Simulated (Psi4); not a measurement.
# CdH2 (SMILES [H][Cd][H]): LCCD/def2-SVPD (density fitting, core potential, density fitting for correlation)

What is the energy difference between two shapes of CdH2 at LCCD/def2-SVPD (density fitting, core potential, density fitting for correlation)? Input form: a QCSchema input.

The calculation is run with Psi4 1.11.

## (1) The system as given

The species is CdH2 (3 atoms), typed as a singlet with charge 0. As SMILES, `[H][Cd][H]`. The shape comes from GFN2-xTB, which is rough for such elements, and wasn't checked as a minimum.

Bond lengths: Cd1–H2 1.657 Å, Cd1–H3 1.658 Å. Angles: H2–Cd1–H3 180.0°.

## (2) Energy and forces at LCCD/def2-SVPD (density fitting, core potential, density fitting for correlation)

File cdh2.json:

```json
{
 "schema_name": "qcschema_input",
 "schema_version": 1,
 "molecule": {
  "schema_name": "qcschema_molecule",
  "schema_version": 2,
  "symbols": ["Cd", "H", "H"],
  "geometry": [0.00049133, 0.00028346, 0.00096376, -0.03297572, -0.0406858, 3.13157854, 0.03248439, 0.04040234, -3.13254231],
  "molecular_charge": 0,
  "molecular_multiplicity": 1
 },
 "driver": "gradient",
 "model": {
  "method": "lccd",
  "basis": "def2-SVPD"
 },
 "keywords": {
  "scf_type": "df",
  "num_frozen_docc": 0,
  "cc_type": "df"
 }
}
```

Launch:

```console
$ psi4 --qcschema cdh2.json -n 1 --memory 1600MB
```

stdout:

```text
Psi4 1.11 release

gradient() will perform analytic gradient computation.
    For method 'LCCD', SCF Algorithm Type (re)set to DISK_DF.

   => Loading Basis Set <=

    Name: DEF2-SVPD
    Role: ORBITAL
    Keyword: BASIS

    !!!  WARNING: ECP capability is in beta. Please check occupations closely.  !!!

         ---------------------------------------------------------
                                   SCF
                              RHF Reference
                        1 Threads,   1525 MiB Core
         ---------------------------------------------------------

  ==> Geometry <==

    Molecular point group: cs
    Full point group: Cs

    Geometry (in Bohr), charge = 0, multiplicity = 1:

       Center              X                  Y                   Z               Mass
    ------------   -----------------  -----------------  -----------------  -----------------
         CD          -0.000014794246     0.000025137930     0.000000000000   113.903365090000
         H            0.049630776383     3.130693236239     0.000000000000     1.007825032230
         H           -0.047958745672    -3.133534299622     0.000000000000     1.007825032230

  Running in cs symmetry.

[... 89 lines left out ...]
   @DF-RHF iter   1:  -167.92988561402410   -7.90374e-01   3.63959e-03 DIIS/ADIIS
[... 3 lines left out ...]
   @DF-RHF iter   5:  -167.94871354461162   -2.24433e-05   1.27345e-05 DIIS
[... 3 lines left out ...]
   @DF-RHF iter   9:  -167.94871388184828   -1.25056e-12   8.47854e-09 DIIS
[... 3 lines left out ...]
  Energy and wave function converged.
[... 32 lines left out ...]
    One-Electron Energy =                -323.6658544634419741
[... 17 lines left out ...]
 Dipole Y            :          0.0037097           -0.0023383            0.0013714
[... 78 lines left out ...]
  LS_THC_WEIGHTS_TOLERANCE      => (empty)
[... 57 lines left out ...]
  RMS_MOGRAD_CONVERGENCE        => (empty)
[... 18 lines left out ...]
	For this energy convergence, default residual convergence is:     3.16e-07
[... 55 lines left out ...]
	DF-LCCD Total Energy (a.u.)        :  -168.35129152475579
[... 2 lines left out ...]
	Computing unrelaxed response density matrices...

	Forming independent-pairs...
	Number of independent-pairs: 429
	Computing the generalized Fock matrix (GFM)...
	Computing the orbital gradient...
	Forming effective orbital gradient...
	Solving orbital Z-vector equations...

	            PCG Solver
	   ------------------------------
	Iter     RMS Z Vector        RMS Residual
	----    ---------------    ---------------
	  1         5.80e-04         5.32e-04
	  2         3.03e-04         5.00e-05
	  3         2.90e-05         6.66e-06
	  4         3.00e-06         6.83e-07
	  5         2.90e-07         7.91e-08
	  6         3.03e-08         1.08e-08

	Computing the relaxed PDMs and GFM...

	total time  =          2 seconds =       0.03 minutes

	Forming Gamma^tilde...
	Backtransforming OPDM, TPDM, and GFM to the AO basis...

	total time  =          0 seconds =       0.00 minutes
    Molecular point group: c1
    Full point group: Cs

    Geometry (in Bohr), charge = 0, multiplicity = 1:

       Center              X                  Y                   Z
    ------------   -----------------  -----------------  -----------------
         CD          -0.000014794246     0.000025137930     0.000000000000
         H            0.049630776383     3.130693236239     0.000000000000
         H           -0.047958745672    -3.133534299622     0.000000000000

  -Total gradient:
     Atom            X                  Y                   Z
    ------   -----------------  -----------------  -----------------
       1       -0.000014332312     0.000372598045    -0.000000000000
       2       -0.000080822151    -0.005831190035    -0.000000000000
       3        0.000095154463     0.005458591990     0.000000000000

    Psi4 run time: 0:00:05.25
```

The result, in JSON:

```text
{
 "driver": "gradient",
 "model": {
  "method": "lccd",
  "basis": "def2-SVPD"
 },
 "success": true,
 "return_result": [-1.4332312107873113e-05, 0.0003725980452176981, -4.151387696562863e-17, -8.082215107408502e-05, -0.005831190035109568, -2.8165720631816097e-16, 9.515446318087567e-05, 0.005458591990001427, 3.2317108333265874e-16],
 "properties": {
  "calcinfo_nbasis": 50,
  "calcinfo_nmo": 50,
  "calcinfo_nalpha": 11,
  "calcinfo_nbeta": 11,
  "calcinfo_natom": 3,
  "nuclear_repulsion_energy": 12.928998117324204,
  "return_energy": -168.3512915247558,
  "return_gradient": [-1.4332312107873113e-05, 0.0003725980452176981, -4.151387696562863e-17, -8.082215107408502e-05, -0.005831190035109568, -2.8165720631816097e-16, 9.515446318087567e-05, 0.005458591990001427, 3.2317108333265874e-16],
  "scf_one_electron_energy": -323.665854463442,
  "scf_two_electron_energy": 142.78814246426916,
  "scf_dipole_moment": [-0.0006237045464764107, 0.0013713704669015801, 0.0],
  "scf_total_energy": -167.9487138818486,
  "scf_iterations": 12,
  "mp2_singles_energy": 0.0,
  "mp2_doubles_energy": -0.4058432931642482,
  "mp2_correlation_energy": -0.4058432931642528,
  "mp2_total_energy": -168.35455717501284
 }
}
```

Run time: 6.9 s. Hardware: 1 thread of Intel Xeon Platinum 8488C (Sapphire Rapids), shared host; peak memory 0.63 GiB.

## (3) The distorted shape at the same level

File job.json:

```json
{
 "schema_name": "qcschema_input",
 "schema_version": 1,
 "molecule": {
  "schema_name": "qcschema_molecule",
  "schema_version": 2,
  "symbols": ["Cd", "H", "H"],
  "geometry": [-0.03064758, 0.03533032, 0.00254357, -0.06329449, -0.01299943, 3.14939488, 0.07327413, 0.12439878, -3.13046361],
  "molecular_charge": 0,
  "molecular_multiplicity": 1
 },
 "driver": "gradient",
 "model": {
  "method": "lccd",
  "basis": "def2-SVPD"
 },
 "keywords": {
  "scf_type": "df",
  "num_frozen_docc": 0,
  "cc_type": "df"
 }
}
```

Launch:

```console
$ psi4 --qcschema job.json -n 1 --memory 1600MB
```

stdout (excerpt; [...] marks lines left out):

```text
[...]
    !!!  WARNING: ECP capability is in beta. Please check occupations closely.  !!!
[...]
  Running in cs symmetry.
[...]
   @DF-RHF iter   2:  -167.94748145569696   -1.79537e-02   1.25004e-03 ADIIS/DIIS
[...]
   @DF-RHF iter  10:  -167.94892656597841   -5.68434e-14   1.32385e-09 DIIS
[...]
```

The result, in JSON:

```text
{
 "driver": "gradient",
 "model": {
  "method": "lccd",
  "basis": "def2-SVPD"
 },
 "success": true,
 "return_result": [0.0009281658701761758, -0.0014819419349870189, -1.7453601557456017e-15, -0.0006043966095720943, -0.003684521034455379, -1.787041909981533e-15, -0.00032376926059907163, 0.00516646296949963, 3.532402065589665e-15],
 "properties": {
  "calcinfo_nbasis": 50,
  "calcinfo_nmo": 50,
  "calcinfo_nalpha": 11,
  "calcinfo_nbeta": 11,
  "calcinfo_natom": 3,
  "nuclear_repulsion_energy": 12.891191971084949,
  "return_energy": -168.3513577047068,
  "return_gradient": [0.0009281658701761758, -0.0014819419349870189, -1.7453601557456017e-15, -0.0006043966095720943, -0.003684521034455379, -1.787041909981533e-15, -0.00032376926059907163, 0.00516646296949963, 3.532402065589665e-15],
  "scf_one_electron_energy": -323.5913181955581,
  "scf_two_electron_energy": 142.75119965849484,
  "scf_dipole_moment": [0.030288929982625182, -0.006340109684205321, 0.0],
  "scf_total_energy": -167.9489265659783,
  "scf_iterations": 13,
  "mp2_singles_energy": 0.0,
  "mp2_doubles_energy": -0.40560050299351047,
  "mp2_correlation_energy": -0.4056005029935079,
  "mp2_total_energy": -168.3545270689718
 }
}
```

Run time: 6.3 s. Hardware: 1 thread of Intel Xeon Platinum 8488C (Sapphire Rapids), shared host; peak memory 0.63 GiB.

## (4) What came out

Level: LCCD/def2-SVPD (density fitting, core potential, density fitting for correlation).

```
                                              quantity          value
                             first shape: total energy  -168.35129 Eh
      first shape: HOMO energy (Hartree–Fock orbitals)      -10.55 eV
      first shape: LUMO energy (Hartree–Fock orbitals)        1.40 eV
    first shape: HOMO–LUMO gap (Hartree–Fock orbitals)       11.95 eV
                       first shape: correlation energy     -402.6 mEh
                 first shape: largest force on an atom     0.300 eV/Å
                         distorted shape: total energy  -168.35136 Eh
  distorted shape: HOMO energy (Hartree–Fock orbitals)      -10.53 eV
  distorted shape: LUMO energy (Hartree–Fock orbitals)        1.40 eV
distorted shape: HOMO–LUMO gap (Hartree–Fock orbitals)       11.93 eV
                   distorted shape: correlation energy     -402.4 mEh
             distorted shape: largest force on an atom     0.266 eV/Å
                energy change with the atoms displaced      -0.002 eV
```

What this shows: With the atoms displaced the energy falls by 0.00 eV (0.0 kcal/mol). The first shape isn't relaxed at this level, so the change isn't measured from a minimum. The largest force (first shape) is 0.30 eV/Å: the shape isn't a stationary point for this species at this level.
